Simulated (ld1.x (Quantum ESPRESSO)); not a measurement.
# Pseudopotential generation for terbium: TM, LDA (PZ)

Aim: build the potential from the settings below, then test how well it stands in for the atom: other configurations, scattering, ghost states and the plane-wave cutoff that it needs.

Method: ld1.x (Quantum ESPRESSO) 7.5, LDA (PZ), scalar-relativistic.

2 further runs of the same task are left out: 2 that didn't finish.

## Step 1: Starting point

The settings as typed:

| Item | Value |
| --- | --- |
| element | terbium (Tb, Z = 65) |
| type | norm-conserving Troullier–Martins (Kleinman–Bylander form) |
| frozen core | [Kr] 4d10 |
| valence charge | 19 |
| reference configuration | 4f8 5s2 5p6 5d0 6s0 6p0 (charge +3) |
| partial waves | 5p (bound): rc 1.85 bohr; 5d (bound, empty): rc 2.35 bohr; 4f (bound): rc 0.60 bohr; 5s (bound): rc 1.60 bohr |
| local potential | the s channel |
| core correction | a·sin(br)/r model core, default radius (core density twice the valence density) |

The outer shells as boxes (Hund's rule for the drawing; the calculation is spin-unpolarised):

```
[Kr] core
4d [↑↓][↑↓][↑↓][↑↓][↑↓]
4f [↑↓][↑ ][↑ ][↑ ][↑ ][↑ ][↑ ]
5s [↑↓]
5p [↑↓][↑↓][↑↓]
5d [  ][  ][  ][  ][  ]
6s [  ]
6p [  ][  ][  ]
```

## Step 2: Generation

Contents of Tb.in:

```
 &input
   title='Tb', zed=65., rel=1, dft='PZ', iswitch=3,
   config='[Xe] 4f8 5d0 6s0 6p0',
   nld=4, rlderiv=2.55, eminld=-8.0, emaxld=5.0, deld=0.04
 /
 &inputp
   pseudotype=2, tm=.true., lloc=0,
   nlcc=.true.,
   file_pseudopw='Tb.UPF', file_wfcaegen='ae.wfc', file_wfcncgen='nc.wfc', file_beta='beta', file_chi='chi'
 /
4
5P  2  1   6.00   0.00  1.85  1.85  0.0
5D  3  2   0.00   0.00  2.35  2.35  0.0
4F  4  3   8.00   0.00  0.60  0.60  0.0
5S  1  0   2.00   0.00  1.60  1.60  0.0
 &test
   configts(1)='4f8 5s2 5p6 5d0 6s0 6p0'
 /
```

The run is started by

```bash
$ ld1.x < Tb.in > Tb.out
```

The output, Tb.out (without the banner and most projector matrices):

```text
     Program LD1 v.7.5
     --------------------------- All-electron run ----------------------------

     Tb
     scalar relativistic calculation

     atomic number is 65.00
     dft =PZ   lsd =0 sic =0 latt =0  beta=0.20 tr2=1.0E-14
     Exchange-correlation= PZ
                           (   1   1   0   0   0   0   0)
     mesh =1263 r(mesh) =  99.54529 a.u. xmin = -7.00 dx = 0.01250
     1 Ry =  13.60569312 eV, c = 137.03599908

     n l     nl                  e(Ry)          e(Ha)          e(eV)
     1 0     1S 1( 2.00)     -3810.6014     -1905.3007    -51845.8738
     2 0     2S 1( 2.00)      -633.7545      -316.8772     -8622.6691
     2 1     2P 1( 6.00)      -563.6381      -281.8190     -7668.6864
     3 0     3S 1( 2.00)      -142.4278       -71.2139     -1937.8293
     3 1     3P 1( 6.00)      -120.8066       -60.4033     -1643.6570
     4 0     4S 1( 2.00)       -30.0926       -15.0463      -409.4308
     4 1     4P 1( 6.00)       -22.9610       -11.4805      -312.4004
     3 2     3D 1(10.00)       -92.5758       -46.2879     -1259.5581
     5 0     5S 1( 2.00)        -5.6410        -2.8205       -76.7491
     5 1     5P 1( 6.00)        -3.8936        -1.9468       -52.9748
     4 2     4D 1(10.00)       -13.1696        -6.5848      -179.1821
     4 3     4F 1( 8.00)        -2.5402        -1.2701       -34.5607
     5 2     5D 1( 0.00)        -1.8362        -0.9181       -24.9824
     6 0     6S 1( 0.00)        -1.6764        -0.8382       -22.8089
     6 1     6P 1( 0.00)        -1.2592        -0.6296       -17.1329

     final scf error:  4.7E-15 reached in  36 iterations

     Etot =  -23399.222070 Ry,  -11699.611035 Ha, -318362.634804 eV

     Ekin =   25181.210722 Ry,   12590.605361 Ha,  342607.825549 eV
     Encl =  -57056.477250 Ry,  -28528.238625 Ha, -776292.920137 eV
     Eh   =    8970.251151 Ry,    4485.125576 Ha,  122046.484401 eV
     Exc  =    -494.206694 Ry,    -247.103347 Ha,   -6724.024618 eV

     normalization and overlap integrals

     s(1S/1S) =  1.000000  <r> =   0.0215  <r2> =    0.0006  r(max) =   0.0136
     s(2S/2S) =  1.000000  <r> =   0.0916  <r2> =    0.0099  r(max) =   0.0772
     s(2P/2P) =  1.000000  <r> =   0.0809  <r2> =    0.0080  r(max) =   0.0632
     s(3S/3S) =  1.000000  <r> =   0.2396  <r2> =    0.0656  r(max) =   0.2205
     s(3P/3P) =  1.000000  <r> =   0.2383  <r2> =    0.0658  r(max) =   0.2150
     s(4S/4S) =  1.000000  <r> =   0.5412  <r2> =    0.3307  r(max) =   0.5031
     s(4P/4P) =  1.000000  <r> =   0.5731  <r2> =    0.3737  r(max) =   0.5289
     s(3D/3D) =  1.000000  <r> =   0.2166  <r2> =    0.0551  r(max) =   0.1761
     s(5S/5S) =  1.000000  <r> =   1.2972  <r2> =    1.8900  r(max) =   1.1625
     s(5P/5P) =  1.000000  <r> =   1.5026  <r2> =    2.5515  r(max) =   1.3173
     s(4D/4D) =  1.000000  <r> =   0.6218  <r2> =    0.4488  r(max) =   0.5491
     s(4F/4F) =  1.000000  <r> =   0.8268  <r2> =    0.8846  r(max) =   0.5491
     s(5D/5D) =  1.000000  <r> =   2.1237  <r2> =    5.1724  r(max) =   1.7782
     s(6S/6S) =  1.000000  <r> =   3.0313  <r2> =   10.2360  r(max) =   2.7888
     s(6P/6P) =  1.000000  <r> =   3.6016  <r2> =   14.4996  r(max) =   3.3222

     ------------------------ End of All-electron run ------------------------

     --------------------- Generating NC pseudopotential ---------------------

      Generating local pot.: lloc=0, matching radius rcloc =   1.6000

      Computing core charge for nlcc:

       r > 0.80 : true rho core
       r < 0.80 : rho core = a sin(br)/r    a=  44.07  b=   3.30

      Integrated core pseudo-charge :  14.28

      Wfc   5P  rcut= 1.869  Using Troullier-Martins method

      Wfc   5D  rcut= 2.341  Using Troullier-Martins method

      Wfc   4F  rcut= 0.607  Using Troullier-Martins method

     ------------------- End of pseudopotential generation -------------------

     [... the all-electron block is printed once more ...]


     Computing logarithmic derivative in   2.53928
     Computing logarithmic derivative in   2.53928
     Computing the partial wave expansion
       no projector for channel:   0
     R is outside the sphere for l=    1 j= 0.00
     R is outside the sphere for l=    2 j= 0.00
     R is outside the sphere for l=    3 j= 0.00

     ---------------------- Testing the pseudopotential ----------------------

     Tb
     scalar relativistic calculation

     atomic number is 65.00   valence charge is 19.00
     dft =PZ   lsd =0 sic =0 latt =0  beta=0.20 tr2=1.0E-14
     mesh =1263 r(mesh) =  99.54529 xmin = -7.00 dx = 0.01250

     n l     nl             e AE (Ry)        e PS (Ry)    De AE-PS (Ry)
     4 3     4F   1( 8.00)       -2.54016       -2.53814       -0.00203
     1 0     5S   1( 2.00)       -5.64095       -5.64097        0.00002
     2 1     5P   1( 6.00)       -3.89357       -3.89358        0.00001
     3 2     5D   1( 0.00)       -1.83617       -1.83618        0.00000
     2 0     6S   1( 0.00)       -1.67643       -1.70931        0.03288  !
     3 1     6P   1( 0.00)       -1.25925       -1.26542        0.00618  !

     eps = 5.7E-16  iter = 19

     Etot =  -23399.222070 Ry,  -11699.611035 Ha, -318362.634804 eV
     Etotps =  -292.098740 Ry,    -146.049370 Ha,   -3974.205814 eV

     Ekin =     348.859996 Ry,     174.429998 Ha,    4746.482045 eV
     Encl =    -460.550992 Ry,    -230.275496 Ha,   -6266.115470 eV
     Ehrt =     204.767796 Ry,     102.383898 Ha,    2786.007796 eV
     Ecxc =     -72.317082 Ry,     -36.158541 Ha,    -983.924032 eV
     (Ecc =     -36.605921 Ry,     -18.302960 Ha,    -498.048925 eV)
     Epseu=    -312.858457 Ry,    -156.429228 Ha,   -4256.656154 eV

     ---------------------- End of pseudopotential test ----------------------
```

Run time: 10 s. Hardware: 1 thread, shared host. (Generation and the later configuration tests together.)

Partial waves on a coarse radial grid (AE all-electron, PS pseudo):

```tsv
r (bohr)	4f AE	4f PS
0.118	0.1299	0.0575
0.235	0.5497	0.4839
0.353	0.9116	0.9445
0.470	1.0794	1.0889
0.588	1.1002	1.1002
0.705	1.0417	1.0417
0.822	0.9491	0.9491
0.940	0.8459	0.8459
1.058	0.7448	0.7448
1.175	0.6521	0.6521
1.292	0.5686	0.5686
1.410	0.4941	0.4941
1.528	0.4287	0.4287
1.645	0.3722	0.3722
1.763	0.3226	0.3226
1.880	0.2799	0.2799
1.998	0.2424	0.2424
2.115	0.2101	0.2101
2.232	0.1821	0.1821
2.350	0.1575	0.1575
2.468	0.1361	0.1361
2.585	0.1177	0.1177
2.702	0.1018	0.1018
2.820	0.0878	0.0878
2.938	0.0757	0.0757
3.055	0.0653	0.0653
```

(Part 1 of 2 ends here.)
